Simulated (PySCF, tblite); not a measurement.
# C₆H₉GaGe: geometry, infrared bands and NMR shifts

Wanted: the infrared bands and NMR shifts of C₆H₉GaGe (`C#[C][GaH][CH2][C@H]([GeH3])C#C`), by calculation.

Computed with tblite 0.8.0 and PySCF 2.14.0, with density-fitted response routines of our own, on a single molecule in the gas phase. Atoms are numbered from 0 throughout.

## (1) The molecule as given

17 atoms, charge 0, multiplicity 1; geometry from: force field or distance geometry start.

Bonds of the start (Å): C0–C1 1.24, C1–Ga2 1.88, Ga2–C3 1.83, C3–C4 1.54, C4–Ge5 1.96, C4–C6 1.45, C6–C7 1.22, C0–H8 1.05, Ga2–H9 1.67, C3–H10 1.10, C3–H11 1.14, C4–H12 1.10, Ge5–H13 1.55, Ge5–H14 1.58, Ge5–H15 1.52, C7–H16 1.07.

## (2) Geometry optimisation with GFN2-xTB

What the job is given:

```
{"job": {"kind": "relax", "xc": "GFN2-xTB", "basis": "xTB"}, "charge": 0, "multiplicity": 1}
C      4.178000    -1.616100     0.349600
C      3.282500    -0.782100     0.179300
Ga     1.940700     0.502800    -0.085700
C      0.142500     0.826600     0.012400
C     -1.089500    -0.012900    -0.361900
Ge    -2.591400     1.144400     0.119000
C     -1.122600    -1.227300     0.437700
C     -1.163600    -2.241500     1.107600
H      4.944900    -2.324300     0.476000
H      2.573600     1.832900     0.703700
H     -0.013200     1.799200    -0.484200
H     -0.036300     1.024500     1.119300
H     -1.097400    -0.271800    -1.428600
H     -2.721400     1.057500     1.660000
H     -2.124200     2.610000    -0.231800
H     -3.881500     0.827800    -0.625800
H     -1.228100    -3.137600     1.692900
```

Started as:

```bash
$ OMP_NUM_THREADS=1 python probes_run.py task.json out
```

One launch serves the whole session: the jobs run in the order shown.

The program printed:

```text
step      E/eV     max force
  0    -552.77091    4.035
  1    -552.85738    9.330
  2    -553.19768    1.828
  3    -553.26294    0.747
  4    -553.31452    2.520
  5    -553.34458    1.820
  6    -553.38889    0.653
  7    -553.43033    0.546
  8    -553.47087    0.996
  9    -553.49809    0.781
 10    -553.51358    0.243
 11    -553.52323    0.265
 12    -553.53297    0.502
 13    -553.54669    0.555
 14    -553.56101    0.425
 15    -553.57191    0.240
 16    -553.57992    0.223
 17    -553.58741    0.288
 18    -553.59516    0.278
 19    -553.60238    0.214
 20    -553.60797    0.202
 21    -553.61278    0.205
 22    -553.61876    0.271
 23    -553.62597    0.292
 24    -553.63275    0.236
 25    -553.63897    0.226
 26    -553.64617    0.208
 27    -553.65566    0.294
 28    -553.66675    0.339
 29    -553.67564    0.273
 30    -553.68079    0.180
 31    -553.68390    0.149
 32    -553.68745    0.156
 33    -553.69127    0.171
 34    -553.69462    0.141
 35    -553.69749    0.140
 36    -553.70055    0.144
 37    -553.70381    0.132
 38    -553.70659    0.153
 39    -553.70829    0.117
 40    -553.70961    0.162
 41    -553.71114    0.118
 42    -553.71477    0.163
 43    -553.71722    0.178
 44    -553.72060    0.146
 45    -553.72359    0.148
 46    -553.72711    0.152
 47    -553.73115    0.186
 48    -553.73657    0.223
 49    -553.74348    0.233
 50    -553.75171    0.223
 51    -553.76086    0.290
 52    -553.77040    0.277
 53    -553.77943    0.259
 54    -553.78831    0.261
 55    -553.79727    0.274
 56    -553.80471    0.354
 57    -553.81206    0.262
 58    -553.81919    0.206
 59    -553.82553    0.321
 60    -553.82684    0.523
 61    -553.83099    0.164
 62    -553.83547    0.186
 63    -553.83940    0.259
 64    -553.84410    0.272
 65    -553.84773    0.185
 66    -553.85087    0.120
 67    -553.85299    0.130
 68    -553.85469    0.120
 69    -553.85648    0.201
 70    -553.85872    0.107
 71    -553.86117    0.106
 72    -553.86332    0.122
 73    -553.86488    0.343
 74    -553.86670    0.166
 75    -553.86839    0.093
 76    -553.87012    0.078
 77    -553.87106    0.080
 78    -553.87243    0.105
 79    -553.87382    0.130
 80    -553.87559    0.121
 81    -553.87700    0.185
 82    -553.87805    0.152
 83    -553.87890    0.153
 84    -553.87989    0.105
 85    -553.88081    0.094
 86    -553.88141    0.075
 87    -553.88178    0.066
 88    -553.88229    0.080
 89    -553.88321    0.103
 90    -553.88444    0.119
 91    -553.88581    0.085
 92    -553.88681    0.072
 93    -553.88752    0.075
 94    -553.88823    0.078
 95    -553.88934    0.180
 96    -553.89058    0.143
 97    -553.89316    0.278
 98    -553.89570    0.276
 99    -553.89875    0.257
100    -553.90000    0.354
101    -553.90226    0.160
102    -553.90418    0.131
103    -553.90630    0.098
104    -553.90966    0.144
105    -553.91167    0.158
106    -553.91376    0.144
107    -553.91582    0.131
108    -553.91710    0.091
109    -553.91814    0.096
110    -553.91916    0.130
111    -553.92067    0.156
112    -553.92355    0.165
113    -553.92743    0.210
114    -553.92966    0.296
115    -553.93186    0.086
116    -553.93448    0.156
117    -553.93659    0.283
118    -553.94008    0.342
119    -553.94452    0.400
120    -553.95068    0.319
121    -553.95713    0.280
122    -553.96408    0.414
123    -553.97093    0.200
124    -553.97582    0.511
125    -553.97933    0.394
126    -553.98322    0.138
127    -553.98666    0.291
128    -553.99037    0.254
129    -553.99362    0.212
130    -553.99868    0.120
131    -554.00257    0.275
132    -554.00467    0.122
133    -554.00615    0.232
134    -554.00785    0.102
135    -554.00904    0.077
136    -554.00994    0.090
137    -554.01056    0.075
138    -554.01149    0.062
139    -554.01245    0.067
140    -554.01361    0.073
141    -554.01489    0.087
142    -554.01629    0.083
143    -554.01759    0.089
144    -554.01868    0.099
145    -554.01984    0.095
146    -554.02139    0.088
147    -554.02355    0.093
148    -554.02589    0.104
149    -554.02810    0.169
150    -554.02987    0.206
151    -554.03153    0.195
152    -554.03251    0.244
153    -554.03358    0.108
154    -554.03403    0.064
155    -554.03430    0.044
156    -554.03449    0.057
157    -554.03461    0.029
158    -554.03478    0.031
159    -554.03507    0.035
160    -554.03540    0.042
161    -554.03569    0.051
162    -554.03584    0.060
163    -554.03592    0.055
164    -554.03599    0.038
165    -554.03607    0.029
166    -554.03618    0.025
167    -554.03631    0.033
168    -554.03642    0.038
169    -554.03653    0.032
170    -554.03665    0.024
171    -554.03677    0.035
172    -554.03690    0.044
173    -554.03707    0.044
174    -554.03731    0.031
175    -554.03763    0.028
176    -554.03797    0.036
177    -554.03829    0.047
178    -554.03859    0.049
179    -554.03890    0.047
180    -554.03919    0.035
181    -554.03946    0.041
182    -554.03968    0.051
183    -554.03990    0.057
184    -554.04019    0.047
185    -554.04059    0.073
186    -554.04094    0.041
187    -554.04112    0.023
188    -554.04119    0.019
189    -554.04124    0.017
190    -554.04129    0.017
191    -554.04134    0.016
192    -554.04137    0.020
193    -554.04140    0.018
194    -554.04142    0.015
195    -554.04145    0.011
196    -554.04147    0.015
197    -554.04149    0.020
198    -554.04152    0.023
199    -554.04154    0.023
200    -554.04158    0.018
201    -554.04161    0.015
202    -554.04164    0.016
203    -554.04165    0.013
204    -554.04166    0.012
205    -554.04167    0.011
206    -554.04168    0.011
207    -554.04168    0.012
208    -554.04169    0.012
209    -554.04170    0.012
210    -554.04171    0.009
```

Along the way: (not every step is listed)

| step | energy from step 0 (eV) | largest force (eV/Å) |
| --- | --- | --- |
| 0 | 0.0000 | 4.0353 |
| 1 | -0.0865 | 9.3301 |
| 2 | -0.4268 | 1.8284 |
| 3 | -0.4920 | 0.7474 |
| 4 | -0.5436 | 2.5201 |
| 5 | -0.5737 | 1.8196 |
| 6 | -0.6180 | 0.6534 |
| 7 | -0.6594 | 0.5465 |
| 8 | -0.7000 | 0.9962 |
| 27 | -0.8848 | 0.2936 |
| 46 | -0.9562 | 0.1518 |
| 65 | -1.0768 | 0.1848 |
| 84 | -1.1090 | 0.1054 |
| 103 | -1.1354 | 0.0977 |
| 122 | -1.1932 | 0.4137 |
| 141 | -1.2440 | 0.0866 |
| 160 | -1.2645 | 0.0419 |
| 179 | -1.2680 | 0.0468 |
| 198 | -1.2706 | 0.0228 |
| 205 | -1.2708 | 0.0112 |
| 206 | -1.2708 | 0.0115 |
| 207 | -1.2708 | 0.0119 |
| 208 | -1.2708 | 0.0119 |
| 209 | -1.2708 | 0.0119 |
| 210 | -1.2708 | 0.0090 |

Distances of close pairs at the start and the end, largest changes first:

| bond | before (Å) | after (Å) | change (Å) |
| --- | --- | --- | --- |
| Ga2–C3 | 1.830 | 2.043 | +0.213 |
| Ga2–H9 | 1.671 | 1.568 | -0.103 |
| C1–Ga2 | 1.877 | 1.963 | +0.087 |
| Ge5–H14 | 1.578 | 1.496 | -0.082 |
| Ge5–H13 | 1.549 | 1.495 | -0.054 |
| C3–H11 | 1.139 | 1.099 | -0.040 |
| C4–Ge5 | 1.956 | 1.989 | +0.033 |
| C0–C1 | 1.236 | 1.209 | -0.027 |

The end geometry stands in the next job.

## (3) Infrared spectrum with GFN2-xTB

What the job is given:

```
{"job": {"kind": "ir", "xc": "GFN2-xTB", "basis": "xTB"}, "charge": 0, "multiplicity": 1}
C      3.187760    -1.753404    -0.950886
C      2.637542    -0.997671    -0.184375
Ga     1.756778     0.275326     1.023321
C      0.196472     1.354418     0.265529
C     -0.727530     0.165579    -0.083139
Ge    -2.619189     0.739697    -0.302625
C     -0.585335    -0.781397     0.992604
C     -0.220764    -1.408472     1.961398
H      3.668585    -2.421723    -1.612125
H      2.484353     0.508605     2.393114
H      0.345803     1.990293    -0.614085
H     -0.275436     1.976113     1.038822
H     -0.386399    -0.315684    -1.008522
H     -3.093873     1.372028     0.966494
H     -2.698630     1.762736    -1.391120
H     -3.536790    -0.394078    -0.641734
H     -0.140346    -2.060336     2.786879
```

The program printed:

```text
mode    cm-1     km/mol
  1      31.0      0.39
  2      53.9      0.16
  3      82.4      7.30
  4     104.4      4.36
  5     111.1      0.12
  6     117.7      0.08
  7     137.1      1.38
  8     174.0      7.89
  9     192.0      0.48
 10     213.9     20.77
 11     319.6      0.34
 12     371.7    127.73
 13     413.9      4.67
 14     433.6     50.09
 15     479.0     80.33
 16     498.0     55.05
 17     530.1     21.75
 18     555.3    298.75
 19     601.6     34.30
 20     633.5     43.94
 21     670.5     49.77
 22     679.9     34.73
 23     681.2     35.12
 24     690.9     71.18
 25     758.0    503.63
 26     841.7    108.49
 27     850.5    125.41
 28     925.0     11.35
 29    1028.7     11.66
 30    1046.3     42.53
 31    1115.3      9.46
 32    1160.5     24.21
 33    1241.5      4.38
 34    1439.3      0.73
 35    1610.9    571.40
 36    1972.7    144.48
 37    2065.5    459.96
 38    2076.6    424.83
 39    2135.4     28.04
 40    2180.4     77.36
 41    2871.5     31.63
 42    2875.6     39.10
 43    2916.1     36.97
 44    3309.3      4.28
 45    3320.9     19.58
```

Which atoms move in the most intense modes:

| cm⁻¹ | km/mol | atoms |
| --- | --- | --- |
| 372 | 127.7 | H9 85 % |
| 555 | 298.8 | H9 43 %, C3 11 % |
| 758 | 503.6 | H14 34 %, H13 32 %, H15 29 % |
| 850 | 125.4 | H13 51 %, H14 34 %, H15 14 % |
| 1611 | 571.4 | H9 98 % |
| 1973 | 144.5 | H15 44 %, H14 29 %, H13 26 % |
| 2066 | 460.0 | H15 53 %, H14 32 %, H13 13 % |
| 2077 | 424.8 | H13 60 %, H14 37 % |

## (4) Shielding tensors: PBE0/pcSseg-1

Same as in step 3 but for these lines:

```diff
@@ -1,2 +1,2 @@
-{"job": {"kind": "ir", "xc": "GFN2-xTB", "basis": "xTB"}, "charge": 0, "multiplicity": 1}
+{"job": {"kind": "nmr", "xc": "PBE0", "basis": "pcSseg-1"}, "charge": 0, "multiplicity": 1}
 C      3.187760    -1.753404    -0.950886
```

Method: GIAO PBE0/pcSseg-1 NMR shielding, non-relativistic, gas phase.

The program printed:

```text
coarse grid: 68160 points
cycle   1  E = -4234.3378076446  dE = -3.733e-01  |g| = 1.339e+00  |ddm| = 4.182e+00
cycle   2  E = -4234.2685233816  dE =  6.928e-02  |g| = 1.464e+00  |ddm| = 1.716e+00
cycle   3  E = -4234.4916480289  dE = -2.231e-01  |g| = 1.387e-01  |ddm| = 1.031e+00
cycle   4  E = -4234.4927053200  dE = -1.057e-03  |g| = 8.772e-02  |ddm| = 1.385e-01
cycle   5  E = -4234.4943473658  dE = -1.642e-03  |g| = 2.544e-02  |ddm| = 7.178e-02
cycle   6  E = -4234.4944917901  dE = -1.444e-04  |g| = 4.407e-03  |ddm| = 1.884e-02
cycle   7  E = -4234.4944950885  dE = -3.298e-06  |g| = 9.211e-04  |ddm| = 4.707e-03
final grid: 141928 points
cycle   8  E = -4234.4944930312  dE =  7.577e-08  |g| = 1.183e-03  |ddm| = 3.100e-03
cycle   9  E = -4234.4944926964  dE =  3.348e-07  |g| = 1.643e-03  |ddm| = 2.637e-03
cycle  10  E = -4234.4944933828  dE = -6.864e-07  |g| = 1.420e-04  |ddm| = 1.542e-03
cycle  11  E = -4234.4944933867  dE = -3.876e-09  |g| = 5.004e-05  |ddm| = 1.334e-04
cycle  12  E = -4234.4944933873  dE = -6.185e-10  |g| = 1.024e-05  |ddm| = 4.071e-05
converged SCF energy = -4234.4944933873

GIAO shielding tensors (ppm)
atom      isotropic    diamagn.    paramagn.     s11        s22        s33       span
  0 C       82.936     261.191    -178.255     -3.152      2.437    249.524    252.676
  1 C       87.045     263.918    -176.872    -16.308    -11.005    288.448    304.756
  2 Ga    1390.802    2634.920   -1244.118   1263.673   1402.612   1506.122    242.449
  3 C      164.449     251.081     -86.632    146.248    164.322    182.778     36.530
  4 C      174.642     249.774     -75.132    165.373    176.946    181.607     16.234
  5 Ge    1535.515    2753.841   -1218.326   1443.187   1482.118   1681.240    238.053
  6 C       81.662     263.612    -181.950    -33.418     -7.787    286.192    319.610
  7 C      106.656     260.220    -153.563     37.113     49.703    233.153    196.040
  8 H       29.724      33.412      -3.688     24.292     24.742     40.138     15.846
  9 H       25.926      26.507      -0.581     19.789     20.968     37.023     17.234
 10 H       30.506      30.863      -0.357     26.022     28.198     37.298     11.276
 11 H       30.165      31.156      -0.991     25.612     30.480     34.402      8.791
 12 H       28.709      32.015      -3.305     23.912     28.698     33.517      9.605
 13 H       28.092      28.504      -0.412     21.532     24.024     38.719     17.187
 14 H       28.088      28.469      -0.381     21.307     23.363     39.595     18.288
 15 H       27.722      28.025      -0.304     20.655     22.628     39.882     19.227
 16 H       29.417      33.086      -3.669     23.837     24.991     39.424     15.588
```

Run time: 1.8 min. Hardware: 1 thread of Arm Neoverse N1, shared host; peak memory 1 GiB.

Shifts follow as δ = σ(reference) − σ, with reference shieldings (ppm) from runs at the same level and on the same kind of geometry: ¹H TMS 31.72, ¹³C TMS 186.9, ⁷³Ge GeMe4 1331. The references are single molecules in the gas phase. Atoms listed in one row are averaged.

| atoms | environment | σ (ppm) | δ (ppm) |
| --- | --- | --- | --- |
| C6 | alkyne carbon | 81.7 | 105.3 |
| C0 | terminal alkyne carbon | 82.9 | 104.0 |
| C1 | alkyne carbon | 87.0 | 99.9 |
| C7 | terminal alkyne carbon | 106.7 | 80.3 |
| C3 | sp3 CH2 bonded to Ga | 164.4 | 22.5 |
| C4 | propargylic sp3 CH bonded to Ge | 174.6 | 12.3 |
| H9 | hydrogen on a Ga bonded to 2 C | 25.93 | 5.79 |
| H13, H14, H15 | hydrogen on a germanium bonded to C | 27.97 | 3.75 |
| H12 | hydrogen on a propargylic sp3 CH bonded to Ge | 28.71 | 3.01 |
| H16 | hydrogen on a terminal alkyne carbon | 29.42 | 2.30 |
| H8 | hydrogen on a terminal alkyne carbon | 29.72 | 1.99 |
| H11 | hydrogen on an sp3 CH2 bonded to Ga | 30.16 | 1.55 |
| H10 | hydrogen on an sp3 CH2 bonded to Ga | 30.51 | 1.21 |
| Ga2 | Ga bonded to 2 C, H | 1391 | – |
| Ge5 | germanium bonded to C, 3 H | 1536 | -205 |

The run also stored atomic charges by several schemes (e):

| atoms | Mulliken | IAO | Hirshfeld | ESP fit |
| --- | --- | --- | --- | --- |
| C0 | -0.28 | -0.22 | -0.12 | -0.34 |
| C1 | -0.21 | -0.31 | -0.21 | -0.31 |
| Ga2 | 0.81 | 0.64 | 0.41 | 0.76 |
| C3 | -0.50 | -0.52 | -0.18 | -0.66 |
| C4 | -0.59 | -0.34 | -0.09 | 0.09 |
| Ge5 | 0.33 | 0.50 | 0.31 | 0.22 |
| C6 | 0.17 | 0.00 | -0.01 | -0.02 |
| C7 | -0.24 | -0.24 | -0.08 | -0.40 |

Mayer bond orders: C0–C1 2.65, C1–Ga2 0.73, Ga2–C3 0.78, C3–C4 0.96, C4–Ge5 0.82, C4–C6 0.99, C6–C7 2.50.

Orbitals, density, ELF and potential are computed afterwards from the orbital file.

Frontier orbitals at PBE0/pcSseg-1, with the share of their density that lies nearest to each atom:

| orbital | energy (eV) | lies on |
| --- | --- | --- |
| HOMO | -7.25 | C3 21 %; H9 14 %; C0 13 % |
| LUMO | -0.88 | Ga2 33 %; C6 13 %; H9 13 % |

ELF in a plane through or near 5 of the atoms.

Values, 10 rows by 14 columns:
```
0.00 0.00 0.00 0.00 0.00 0.00 0.00 0.00 0.00 0.00 0.00 0.00 0.00 0.00
0.00 0.00 0.00 0.00 0.00 0.00 0.02 0.00 0.00 0.00 0.00 0.00 0.00 0.00
0.00 0.00 0.00 0.00 0.00 0.13 0.95 0.39 0.10 0.00 0.00 0.00 0.00 0.00
0.00 0.00 0.00 0.00 0.00 0.28 0.44 0.79 0.46 0.01 0.26 0.05 0.00 0.00
0.00 0.00 0.04 0.28 0.33 0.06 0.68 0.59 0.44 0.23 0.70 0.35 0.00 0.00
0.00 0.00 0.34 0.77 0.73 0.46 0.04 0.63 0.73 0.37 0.27 0.14 0.00 0.00
0.00 0.01 0.80 0.31 0.83 0.40 0.16 1.00 0.37 0.30 0.57 0.18 0.00 0.00
0.00 0.00 0.59 0.51 0.38 0.08 0.00 0.09 0.00 0.14 0.68 0.13 0.00 0.00
0.00 0.00 0.00 0.00 0.00 0.00 0.00 0.00 0.00 0.00 0.00 0.00 0.00 0.00
0.00 0.00 0.00 0.00 0.00 0.00 0.00 0.00 0.00 0.00 0.00 0.00 0.00 0.00
```
The map spans 13.8 Å across and 10.9 Å up, centred on the molecule. Atoms in the plane (x, y in Å): C0 (-3.6, -1.2), Ge5 (2.7, -0.4), C6 (0.2, 0.9), C7 (-0.4, 1.9), H12 (0.3, -1.1).

log10 of the density (e/Å³) in the same plane.

Values, 10 rows by 14 columns:
```
-4.0 -4.0 -4.0 -4.0 -4.0 -4.0 -4.0 -4.0 -4.0 -4.0 -4.0 -4.0 -4.0 -4.0
-4.0 -4.0 -4.0 -4.0 -4.0 -3.4 -2.7 -2.9 -3.8 -4.0 -4.0 -4.0 -4.0 -4.0
-4.0 -4.0 -4.0 -4.0 -3.4 -1.9 -0.6 -1.2 -2.2 -3.4 -3.8 -4.0 -4.0 -4.0
-4.0 -4.0 -4.0 -3.3 -2.6 -1.3  0.1  0.1 -1.2 -2.2 -2.1 -2.6 -3.7 -4.0
-4.0 -4.0 -2.5 -1.7 -1.4 -1.4 -0.4  1.7 -0.5 -1.0 -0.7 -1.6 -2.9 -4.0
-4.0 -3.0 -1.6 -0.5 -0.2 -1.0 -1.3 -0.1 -0.1  0.7  0.4 -1.4 -2.8 -4.0
-4.0 -2.7 -0.8  0.8 -0.1 -1.3 -1.5  0.0 -0.8 -0.6 -0.5 -1.6 -2.9 -4.0
-4.0 -3.2 -1.6 -1.1 -1.5 -2.3 -2.9 -2.3 -2.5 -2.0 -1.6 -2.3 -3.5 -4.0
-4.0 -4.0 -3.6 -3.2 -3.3 -4.0 -4.0 -4.0 -4.0 -3.4 -3.3 -3.7 -4.0 -4.0
-4.0 -4.0 -4.0 -4.0 -4.0 -4.0 -4.0 -4.0 -4.0 -4.0 -4.0 -4.0 -4.0 -4.0
```
The map spans 13.8 Å across and 10.9 Å up, centred on the molecule. Atoms in the plane (x, y in Å): C0 (-3.6, -1.2), Ge5 (2.7, -0.4), C6 (0.2, 0.9), C7 (-0.4, 1.9), H12 (0.3, -1.1).

On the surface of density 0.002 e/bohr³ the electrostatic potential runs from -1.14 V near C1 to 1.70 V near Ga2.

## (5) Summary of results

```
                                                              quantity                                         value
                             strongest single infrared mode (GFN2-xTB)                         1611 cm⁻¹, 571 km/mol
                                          zero-point energy (GFN2-xTB)                                 66.5 kcal/mol
                                ¹³C shifts against TMS (PBE0/pcSseg-1)      105.3, 104.0, 99.9, 80.3, 22.5, 12.3 ppm
¹H shifts against TMS (PBE0/pcSseg-1, means over atoms taken as alike)  5.79, 3.75, 3.01, 2.30, 1.99, 1.55, 1.21 ppm
                             ⁷³Ge shifts against GeMe4 (PBE0/pcSseg-1)                                      -205 ppm
                                      shieldings of Ga (PBE0/pcSseg-1)                                Ga2 1390.8 ppm
                                 surface potential, least and greatest                            -1.14 V and 1.70 V
```

In words: Over 210 steps the energy fell by 1.271 eV; of the close pairs, Ga2–C3 changed most, 1.830 to 2.043 Å. All 45 modes are real, so the xTB geometry is a minimum. The strongest single mode, at 1611 cm⁻¹, moves mainly H9. Unscaled tight-binding wavenumbers are off by several per cent, some by more. Its intensities can rank the bands wrongly. At PBE0/pcSseg-1, counted by nearest atom on the grid, the HOMO lies on C3 21 %; H9 14 %, the LUMO on Ga2 33 %; C6 13 %. Spin-orbit coupling is left out, which matters for shieldings and couplings at and beside the heavy atoms.
